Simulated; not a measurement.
# MgPbBr3: one candidate of a structure search

The task: take a trial cell of MgPbBr3 to zero force and stress.

Computed with an electronic-structure code (DFT PBE, scalar-relativistic, plane waves, PAW, unless a step's input says otherwise).

## (1) The system as given

Symmetry: P6/mmm, No. 191, hexagonal system. Conventional cell: a = 4.668 Å, b = 4.668 Å, c = 7.862 Å, α = 90.00°, β = 90.00°, γ = 120.00°. Mg (site symmetry 6/mmm) has 2 Pb at 3.93 Å as nearest neighbours. Around Pb (site symmetry 6/mmm) lie 6 Br at 2.33 Å. Around Br (site symmetry mmm) lie 2 Pb at 2.33 Å and 4 Br at 2.33 Å.

Coordinates:

```
Mg Pb Br
1.0
     4.66757    0.00000    0.00000
    -2.33378    4.04223    0.00000
     0.00000    0.00000    7.86165
Mg Pb Br
1 1 3
Direct
  0.00000 0.00000 0.00000
  0.00000 0.00000 0.50000
  0.50000 0.00000 0.50000
  0.00000 0.50000 0.50000
  0.50000 0.50000 0.50000
```

A structure generator made this guess: random cell by space group and Wyckoff sites (P6/mmm, No. 191). The dimensions are guesses.

## (2) Probe: one point on a coarse mesh

File input.yaml:

```yaml
crystal:
  lattice:
    - [4.66756578, 0.0, 0.0]
    - [-2.33378289, 4.04223054, 0.0]
    - [0.0, 0.0, 7.86164857]
  atoms:
    - { symbol: Mg, position: [0.0, 0.0, 0.0] }
    - { symbol: Pb, position: [0.0, 0.0, 0.5] }
    - { symbol: Br, position: [0.5, 0.0, 0.5] }
    - { symbol: Br, position: [0.0, 0.5, 0.5] }
    - { symbol: Br, position: [0.5, 0.5, 0.5] }
basis:
  ecutwfc: 420
kpoints:
  mp_grid: { grid: [6, 6, 2] }
hamiltonian:
  xc: pbe
scf:
  occupations: { method: gaussian, width: 0.1 }
  lower_state_search: "off"
output:
  forces: true
  stress: true
  eigenvalues: true
```

Launch:

```console
dft run input.yaml --threads 1 --pin off --max-ram 2560MiB --backend cpu --events-out ev --progress --plain --runs-dir out
```

The program printed (excerpt; [...] marks lines left out):

```text
Warning: RAYON_NUM_THREADS=1 ignored (pool sized by the plan → 1); use --threads N
[...]
Pseudopotentials: kind: paw
Pseudopotential: Mg, paw, valence charge 10, recommended cutoff 420 eV (normal), Mg.paw
Pseudopotential: Pb, paw, valence charge 14, recommended cutoff 420 eV (normal), Pb.paw
Pseudopotential: Br, paw, valence charge 7, recommended cutoff 420 eV (normal), Br.paw
Functional definition: PBE
[...]
Crystal: 5 atoms, lattice volume = 148.329 Å³
Basis set: ecut = 420 eV, 2949 PW (Γ), exchange–correlation on 64×64×108 points (8 copies of the dense FFT grid, shifted against one another)
Bands: 28, of which v1, the nominal top of the filled ones, is band 23 counted from 1 (22 counted from 0)
[...]
SCF converged after 10 iterations
Free energy (F): -22158.129170 eV
[...]
E sigma→0 (E₀):  -22158.119276 eV
Entropy (-TS):   -0.019789 eV (-3.958 meV/atom)
Fermi energy:    7.117739 eV
[...]
--- Forces (eV/Å), atoms counted from 1 ---
  atom   1  Mg     0.00000000    -0.00000000     0.00000000
  atom   2  Pb     0.00000000    -0.00000000     0.00000000
  atom   3  Br     0.00000000     0.00000000     0.00000000
  atom   4  Br     0.00000000    -0.00000000     0.00000000
  atom   5  Br     0.00000000     0.00000000     0.00000000
[...]
--- Stress (GPa, compression-positive) ---
       97.969567       0.000000       0.000000
        0.000000      97.969567       0.000000
        0.000000       0.000000      -3.112032
  P = ⅓ Tr σ = 64.2757 GPa (642.757 kbar)
--- Band table (eV; the first three rows and the last of 14) ---
[...]
```

Wall time 3.6 s (1 thread of Intel Xeon Platinum 8488C (Sapphire Rapids), shared host); peak memory 0.45 GiB.

From the probe: pressure 64.3 GPa, largest force 0.00 eV/Å, gap on this mesh none (metal). A cheap, loose relaxation comes first.

[end of part 1 of 3]
